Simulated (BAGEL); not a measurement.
# A workflow on SnF4 (SMILES [F][Sn]([F])([F])[F])

We compute a series of 15 runs (PBE0/ANO-RCC-VDZP, RI-MP2/ANO-RCC-VDZP) of F4Sn. 

Program for the calculation: BAGEL 1.2.2.

1 further run of the same task is left out (set aside as unsound or not needed).

### 1 The system as given

SnF4 has 5 atoms, charge 0, and is taken as a singlet. SMILES: `[F][Sn]([F])([F])[F]`. One bond was lengthened or shortened from a relaxed shape.

Bond lengths: F1–Sn2 1.876 Å, Sn2–F3 1.876 Å, Sn2–F4 1.876 Å, Sn2–F5 1.595 Å. Angles: F1–Sn2–F3 109.5°, F1–Sn2–F4 109.5°, F1–Sn2–F5 109.5°, F3–Sn2–F4 109.5°, F3–Sn2–F5 109.5°, F4–Sn2–F5 109.5°.

### 2 A single-point energy at PBE0/ANO-RCC-VDZP (DKH2, density fitting with AutoAux) (run 1)

Input file input.json:

```json
{ "bagel": [

{
  "title": "molecule",
  "basis": "ano-rcc-vdzp.json",
  "df_basis": "ano-rcc-vdzp-autoaux.json",
  "angstrom": "true",
  "dkh": "true",
  "geometry": [
    { "atom": "F", "xyz": [    0.379694,   -0.758763,    1.590864 ] },
    { "atom": "Sn", "xyz": [    0.259294,    0.097937,   -0.074136 ] },
    { "atom": "F", "xyz": [   -1.036006,    1.452637,    0.012264 ] },
    { "atom": "F", "xyz": [   -0.228206,   -1.151163,   -1.386636 ] },
    { "atom": "F", "xyz": [    1.672500,    0.736200,   -0.447200 ] }
  ]
},
{ "title": "ks", "xc_func": "pbe0", "charge": 0 },
{ "title": "print", "file": "orbitals.molden", "orbitals": "true" }

]}
```

The basis set ANO-RCC-VDZP is read from a file made from the Basis Set Exchange's data (not shown).

Started as:

```console
$ BAGEL_NUM_THREADS=1 BAGEL input.json > input.out
```

Standard output:

```text
* using 1 threads per process

  ===============================================================
  ===============================================================

  *** Geometry ***

  { "atom" : "F", "xyz" : [      0.717518,     -1.433854,      3.006297 ] },
  { "atom" : "Sn", "xyz" : [      0.489995,      0.185074,     -0.140097 ] },
  { "atom" : "F", "xyz" : [     -1.957768,      2.745086,      0.023176 ] },
  { "atom" : "F", "xyz" : [     -0.431247,     -2.175383,     -2.620362 ] },
  { "atom" : "F", "xyz" : [      3.160567,      1.391216,     -0.845086 ] },

  Number of auxiliary basis functions:     1162

  Since a DF basis is specified, we compute 2- and 3-index integrals:
    o Being stored without compression. Storage requirement is 0.091 GB

  Number of basis functions:       99
  Number of electrons      :       86

    * METHOD: MOLECULE                             2.93

  *** Kohn-Sham DFT ***

    * Removing 8119 points whose weight is below 1.00e-10
    * Grid points: 66411

  === Nuclear Repulsion ===
   617.3108352065

       - DIIS with orbital gradients will be used.

  === KS iteration (pbe0 / ano-rcc-vdzp.json) ===
      0      -6377.57457651          0.09902618           1.25
      1      -6371.01463688          0.23442585           1.18
      2      -6382.27850634          0.12848215           1.17
      3      -6396.48168531          0.18831505           1.17
      4      -6488.26910185          0.32383110           1.18
      5      -6492.20370153          0.32938204           1.19
      6      -6493.30800454          0.33043919           1.19
      7      -6511.40777918          0.22585048           1.19
      8      -6377.10985304          0.13318961           1.18
      9      -6395.22328837          0.19543807           1.18
     10      -6513.59114202          0.20639032           1.18
     11      -6514.28405647          0.20173937           1.18
     12      -6514.06584476          0.20311856           1.19
     13      -6514.06652329          0.20404685           1.18
     14      -6378.04886488          0.13862528           1.18
     15      -6432.14218534          0.25802653           1.17
     16      -6434.16545610          0.23971793           1.18
     17      -6434.08312868          0.22728920           1.19
     18      -6506.67370297          0.27624705           1.18
     19      -6442.48867476          0.29277112           1.18
     20      -6377.67632345          0.13659041           1.19
     21      -6432.40198652          0.24554548           1.18
     22      -6432.32009223          0.24571922           1.18
     23      -6397.39164160          0.19081857           1.22
     24      -6515.05050647          0.18953833           1.23
     25      -6517.43557766          0.18177582           1.28
     26      -6379.60001611          0.14668761           1.19
[... 60 lines of this table left out ...]
     87      -6528.10920754          0.17020669           1.18
     88      -6526.96584717          0.16598758           1.17
     89      -6528.39880598          0.17130116           1.17
     90      -6528.10251190          0.17037221           1.17
     91      -6526.35255508          0.16496018           1.18
     92      -6387.63889408          0.18238700           1.17
     93      -6528.73785323          0.17246194           1.17
     94      -6526.90178244          0.16585497           1.16
     95      -6527.92672425          0.16957109           1.17
     96      -6528.48265755          0.17150286           1.16
     97      -6527.07675305          0.16677045           1.18
     98      -6387.56092810          0.18248128           1.17
     99      -6528.36550099          0.17143149           1.17
    * Max iteration reached in SCF.

    * Permanent dipole moment:
           (   -2.793958,    -1.655250,     1.625034) a.u.

    * METHOD: KS                                 118.41

    * METHOD: PRINT                                0.02

  ===============================================================
```

Run time: 2 min. Hardware: 1 thread of Arm Neoverse V1, shared host; peak memory 0.55 GiB.

The iterations ended before the threshold was met.

### 3 Bond 5-2 at 1.876 A: the energy at RI-MP2/ANO-RCC-VDZP (DKH2, density fitting with AutoAux) (run 2)

Input file mp2.json:

```json
{ "bagel" : [

{
  "title" : "molecule",
  "basis" : "ano-rcc-vdzp.json",
  "df_basis" : "ano-rcc-vdzp-autoaux.json",
  "angstrom" : true,
  "dkh" : true,
  "geometry" : [
    { "atom" : "F", "xyz" : [       0.130264,      -0.871416,       1.656710 ] },
    { "atom" : "Sn", "xyz" : [       0.009864,      -0.014716,      -0.008290 ] },
    { "atom" : "F", "xyz" : [      -1.285436,       1.339984,       0.078110 ] },
    { "atom" : "F", "xyz" : [      -0.477636,      -1.263816,      -1.320790 ] },
    { "atom" : "F", "xyz" : [       1.672500,       0.736200,      -0.447200 ] }
  ]
},

{
  "title" : "hf"
},

{
  "title" : "mp2",
  "ncore" : 22
}

]}
```

The basis set ANO-RCC-VDZP is read from a file made from the Basis Set Exchange's data (not shown).

Started as:

```console
$ BAGEL_NUM_THREADS=1 BAGEL mp2.json > mp2.out
```

Standard output:

```text
* using 1 threads per process

  ===============================================================
  ===============================================================

  *** Geometry ***

  { "atom" : "F", "xyz" : [      0.246163,     -1.646738,      3.130728 ] },
  { "atom" : "Sn", "xyz" : [      0.018640,     -0.027809,     -0.015666 ] },
  { "atom" : "F", "xyz" : [     -2.429122,      2.532203,      0.147607 ] },
  { "atom" : "F", "xyz" : [     -0.902601,     -2.388266,     -2.495931 ] },
  { "atom" : "F", "xyz" : [      3.160567,      1.391216,     -0.845086 ] },

  Number of auxiliary basis functions:     1162

  Since a DF basis is specified, we compute 2- and 3-index integrals:
    o Being stored without compression. Storage requirement is 0.091 GB

  Number of basis functions:       99
  Number of electrons      :       86

    * METHOD: MOLECULE                             2.80

  *** RHF ***

  === Nuclear Repulsion ===
   591.5827175852

      * DIIS with orbital gradients will be used.

  === RHF iteration (ano-rcc-vdzp.json) ===
      0      -6570.29081436          0.02623903           0.84
      1      -6570.52680681          0.02015324           0.84
      2      -6570.79137196          0.00095468           0.84
      3      -6570.79228690          0.00032752           0.84
      4      -6570.79243434          0.00008282           0.84
      5      -6570.79244953          0.00002371           0.84
      6      -6570.79245064          0.00000540           0.85
      7      -6570.79245069          0.00000102           0.84
      8      -6570.79245070          0.00000046           0.85
      9      -6570.79245070          0.00000005           0.85
     10      -6570.79245069          0.00000002           0.85
     11      -6570.79245069          0.00000000           0.86
    * SCF iteration converged.

    * Permanent dipole moment:
           (    0.000335,    -0.000214,    -0.000011) a.u.

    * METHOD: HF                                  12.48

  *** RHF ***

  === Nuclear Repulsion ===
   591.5827175852

      * DIIS with orbital gradients will be used.

  === RHF iteration (ano-rcc-vdzp.json) ===
      0      -6570.79245070          0.00000000           0.86
    * SCF iteration converged.

    * Permanent dipole moment:
           (    0.000335,    -0.000214,    -0.000011) a.u.

  === DF-MP2 calculation ===

    * freezing 22 orbitals
    * 3-index integral transformation done
    * assembly done

      MP2 correlation energy:   -1.1881561454      0.36

      MP2 total energy:       -6571.9806068421

    * METHOD: MP2                                  2.94

  ===============================================================
```

Wall time 19 s (1 thread of Arm Neoverse V1, shared host); peak memory 0.35 GiB.

Runs 3 to 7 aren't shown in full; the table further down has their settings and results.

### 4 Bond 5-2 at 3.002 A: the energy at RI-MP2/ANO-RCC-VDZP (DKH2, density fitting with AutoAux) (run 8)

Input file mp2.json:

```json
{ "bagel" : [

{
  "title" : "molecule",
  "basis" : "ano-rcc-vdzp.json",
  "df_basis" : "ano-rcc-vdzp-autoaux.json",
  "angstrom" : true,
  "dkh" : true,
  "geometry" : [
    { "atom" : "F", "xyz" : [      -0.867283,      -1.321950,       1.920046 ] },
    { "atom" : "Sn", "xyz" : [      -0.987683,      -0.465250,       0.255046 ] },
    { "atom" : "F", "xyz" : [      -2.282983,       0.889450,       0.341446 ] },
    { "atom" : "F", "xyz" : [      -1.475183,      -1.714350,      -1.057454 ] },
    { "atom" : "F", "xyz" : [       1.672500,       0.736200,      -0.447200 ] }
  ]
},

{
  "title" : "hf"
},

{
  "title" : "mp2",
  "ncore" : 22
}

]}
```

The basis set ANO-RCC-VDZP is read from a file made from the Basis Set Exchange's data (not shown).

Started as:

```console
$ BAGEL_NUM_THREADS=1 BAGEL mp2.json > mp2.out
```

Standard output:

```text
* using 1 threads per process

  ===============================================================
  ===============================================================

  *** Geometry ***

  { "atom" : "F", "xyz" : [     -1.638927,     -2.498123,      3.628361 ] },
  { "atom" : "Sn", "xyz" : [     -1.866450,     -0.879195,      0.481967 ] },
  { "atom" : "F", "xyz" : [     -4.314213,      1.680817,      0.645239 ] },
  { "atom" : "F", "xyz" : [     -2.787692,     -3.239652,     -1.998298 ] },
  { "atom" : "F", "xyz" : [      3.160567,      1.391216,     -0.845086 ] },

  Number of auxiliary basis functions:     1162

  Since a DF basis is specified, we compute 2- and 3-index integrals:
    o Being stored without compression. Storage requirement is 0.091 GB

  Number of basis functions:       99
  Number of electrons      :       86

    * METHOD: MOLECULE                             2.76

  *** RHF ***

  === Nuclear Repulsion ===
   533.8872506191

      * DIIS with orbital gradients will be used.

  === RHF iteration (ano-rcc-vdzp.json) ===
      0      -6569.99418729          0.02766599           0.83
      1      -6569.89797815          0.03036592           0.83
      2      -6570.59247668          0.00583348           0.83
      3      -6570.62095240          0.00091843           0.82
      4      -6570.62205173          0.00032280           0.82
      5      -6570.62222386          0.00013363           0.83
      6      -6570.62226798          0.00005045           0.83
      7      -6570.62227453          0.00001535           0.82
      8      -6570.62227527          0.00000452           0.83
      9      -6570.62227535          0.00000121           0.79
     10      -6570.62227535          0.00000028           0.83
     11      -6570.62227535          0.00000011           0.83
     12      -6570.62227536          0.00000004           0.83
     13      -6570.62227535          0.00000001           0.83
     14      -6570.62227535          0.00000000           0.83
    * SCF iteration converged.

    * Permanent dipole moment:
           (    1.668124,     0.753123,    -0.440224) a.u.

    * METHOD: HF                                  14.69

  *** RHF ***

  === Nuclear Repulsion ===
   533.8872506191

      * DIIS with orbital gradients will be used.

  === RHF iteration (ano-rcc-vdzp.json) ===
      0      -6570.62227535          0.00000000           0.83
    * SCF iteration converged.

    * Permanent dipole moment:
           (    1.668123,     0.753123,    -0.440224) a.u.

  === DF-MP2 calculation ===

    * freezing 22 orbitals
    * 3-index integral transformation done
    * assembly done

      MP2 correlation energy:   -1.2213554980      0.35

      MP2 total energy:       -6571.8436308507

    * METHOD: MP2                                  2.89

  ===============================================================
```

Wall time 21 s (1 thread of Arm Neoverse V1, shared host); peak memory 0.36 GiB.

Runs 9 to 14 aren't shown in full; the table further down has their settings and results.

### 5 Bond 5-2 at 5.254 A: a single-point energy at PBE0/ANO-RCC-VDZP (DKH2, density fitting with AutoAux) (run 15)

Input file input.json:

```json
{ "bagel": [

{
  "title": "molecule",
  "basis": "ano-rcc-vdzp.json",
  "df_basis": "ano-rcc-vdzp-autoaux.json",
  "angstrom": true,
  "dkh": true,
  "geometry": [
    { "atom": "F", "xyz": [      -2.862376,      -2.223018,       2.446719 ] },
    { "atom": "Sn", "xyz": [      -2.982776,      -1.366318,       0.781719 ] },
    { "atom": "F", "xyz": [      -4.278076,      -0.011618,       0.868119 ] },
    { "atom": "F", "xyz": [      -3.470276,      -2.615418,      -0.530781 ] },
    { "atom": "F", "xyz": [       1.672500,       0.736200,      -0.447200 ] }
  ]
},

{
  "title": "ks",
  "xc_func": "pbe0"
},

{
  "title": "print",
  "file": "orbitals.molden",
  "orbitals": true
}

]}
```

The basis set ANO-RCC-VDZP is read from a file made from the Basis Set Exchange's data (not shown).

Started as:

```console
$ BAGEL_NUM_THREADS=1 BAGEL input.json > input.out
```

Standard output:

```text
* using 1 threads per process

  ===============================================================
  ===============================================================

  *** Geometry ***

  { "atom" : "F", "xyz" : [     -5.409107,     -4.200895,      4.623629 ] },
  { "atom" : "Sn", "xyz" : [     -5.636630,     -2.581967,      1.477235 ] },
  { "atom" : "F", "xyz" : [     -8.084392,     -0.021955,      1.640507 ] },
  { "atom" : "F", "xyz" : [     -6.557871,     -4.942424,     -1.003031 ] },
  { "atom" : "F", "xyz" : [      3.160567,      1.391216,     -0.845086 ] },

  Number of auxiliary basis functions:     1162

  Since a DF basis is specified, we compute 2- and 3-index integrals:
    o Being stored without compression. Storage requirement is 0.091 GB

  Number of basis functions:       99
  Number of electrons      :       86

    * METHOD: MOLECULE                             2.69

  *** Kohn-Sham DFT ***

    * Removing 6184 points whose weight is below 1.00e-10
    * Grid points: 68346

  === Nuclear Repulsion ===
   488.9774417239

       - DIIS with orbital gradients will be used.

  === KS iteration (pbe0 / ano-rcc-vdzp.json) ===
      0      -6352.51934455          0.09972092           1.19
      1      -6265.27394944          0.19292669           1.17
      2      -6354.98365244          0.10433126           1.18
      3      -6390.16928017          0.17096359           1.18
      4      -6343.57271168          0.14917881           1.18
      5      -6503.24787212          0.17174203           1.19
      6      -6503.69051702          0.17009447           1.18
      7      -6503.56338874          0.27059859           1.18
      8      -6356.14868867          0.11233284           1.18
      9      -6513.67346071          0.16304734           1.18
     10      -6377.95703454          0.16282104           1.18
     11      -6501.46097094          0.19608833           1.18
     12      -6481.09316395          0.27618491           1.18
     13      -6469.93511089          0.20485167           1.19
     14      -6355.88618673          0.10899716           1.18
     15      -6417.30190873          0.19608405           1.19
     16      -6375.89350497          0.16171240           1.16
     17      -6419.16991069          0.22696018           1.18
     18      -6419.15212691          0.22663034           1.18
     19      -6416.67418733          0.18543950           1.19
     20      -6354.62775790          0.09940062           1.19
     21      -6413.47224798          0.19162665           1.19
     22      -6376.05121167          0.16067364           1.19
     23      -6413.89359852          0.18570934           1.19
     24      -6413.29383493          0.19242969           1.18
     25      -6413.36469290          0.19268567           1.18
     26      -6354.73778576          0.10036119           1.18
[... 60 lines of this table left out ...]
     87      -6432.73246932          0.19325906           1.18
     88      -6272.04834927          0.15259211           1.18
     89      -6432.44987314          0.19148402           1.17
     90      -6432.47763146          0.19147813           1.19
     91      -6432.47530301          0.19152072           1.18
     92      -6354.87159162          0.10213263           1.16
     93      -6432.45140411          0.19144993           1.17
     94      -6271.92909560          0.15313088           1.19
     95      -6432.29016929          0.19070054           1.18
     96      -6432.28536518          0.19070027           1.18
     97      -6432.28572733          0.19069784           1.18
     98      -6354.86901953          0.10208608           1.18
     99      -6432.26235051          0.19058585           1.18
    * Max iteration reached in SCF.

    * Permanent dipole moment:
           (  -17.709270,    -7.930532,     5.157702) a.u.

    * METHOD: KS                                 119.56

    * METHOD: PRINT                                0.02

  ===============================================================
```

Run time: 2 min. Hardware: 1 thread of Arm Neoverse V1, shared host; peak memory 0.54 GiB.

The run stopped without converging.

### 6 All runs side by side

```
run                                                     level  frozen core orbitals              partner    energy (Eh)  wall time
  1    PBE0/ANO-RCC-VDZP (DKH2, density fitting with AutoAux)                     –  bond 5-2 at 1.595 A  not converged      2 min
  2  RI-MP2/ANO-RCC-VDZP (DKH2, density fitting with AutoAux)                    22  bond 5-2 at 1.876 A   -6571.980607       19 s
  3    PBE0/ANO-RCC-VDZP (DKH2, density fitting with AutoAux)                     –  bond 5-2 at 1.876 A  not converged      2 min
  4  RI-MP2/ANO-RCC-VDZP (DKH2, density fitting with AutoAux)                    22  bond 5-2 at 2.158 A   -6571.958745       21 s
  5    PBE0/ANO-RCC-VDZP (DKH2, density fitting with AutoAux)                     –  bond 5-2 at 2.158 A  not converged    2.1 min
  6  RI-MP2/ANO-RCC-VDZP (DKH2, density fitting with AutoAux)                    22  bond 5-2 at 2.533 A   -6571.902982       20 s
  7    PBE0/ANO-RCC-VDZP (DKH2, density fitting with AutoAux)                     –  bond 5-2 at 2.533 A  not converged    1.9 min
  8  RI-MP2/ANO-RCC-VDZP (DKH2, density fitting with AutoAux)                    22  bond 5-2 at 3.002 A   -6571.843631       21 s
  9    PBE0/ANO-RCC-VDZP (DKH2, density fitting with AutoAux)                     –  bond 5-2 at 3.002 A  not converged      2 min
 10  RI-MP2/ANO-RCC-VDZP (DKH2, density fitting with AutoAux)                    22  bond 5-2 at 3.565 A   -6571.799981       22 s
 11    PBE0/ANO-RCC-VDZP (DKH2, density fitting with AutoAux)                     –  bond 5-2 at 3.565 A  not converged      2 min
 12  RI-MP2/ANO-RCC-VDZP (DKH2, density fitting with AutoAux)                    22  bond 5-2 at 4.316 A   -6571.783235       24 s
 13    PBE0/ANO-RCC-VDZP (DKH2, density fitting with AutoAux)                     –  bond 5-2 at 4.316 A  not converged      2 min
 14  RI-MP2/ANO-RCC-VDZP (DKH2, density fitting with AutoAux)                    22  bond 5-2 at 5.254 A   -6571.806712       29 s
 15    PBE0/ANO-RCC-VDZP (DKH2, density fitting with AutoAux)                     –  bond 5-2 at 5.254 A  not converged      2 min
```

### 7 Summary of results

| quantity | value |
| --- | --- |
| bond 5-2 at 5.254 A, run 14: total energy | -6571.80671 Eh |
| bond 5-2 at 5.254 A, run 14: correlation energy (22 core orbitals frozen) | -1328.9 mEh |

The lowest energy is that of run 2; the highest lies 5.371 eV above it. In runs 10, 12, 14 a closed-shell determinant meets a far-stretched bond, which it describes badly. All runs together took 19 min, the longest 2.1 min. 8 of the 15 runs did not end normally.
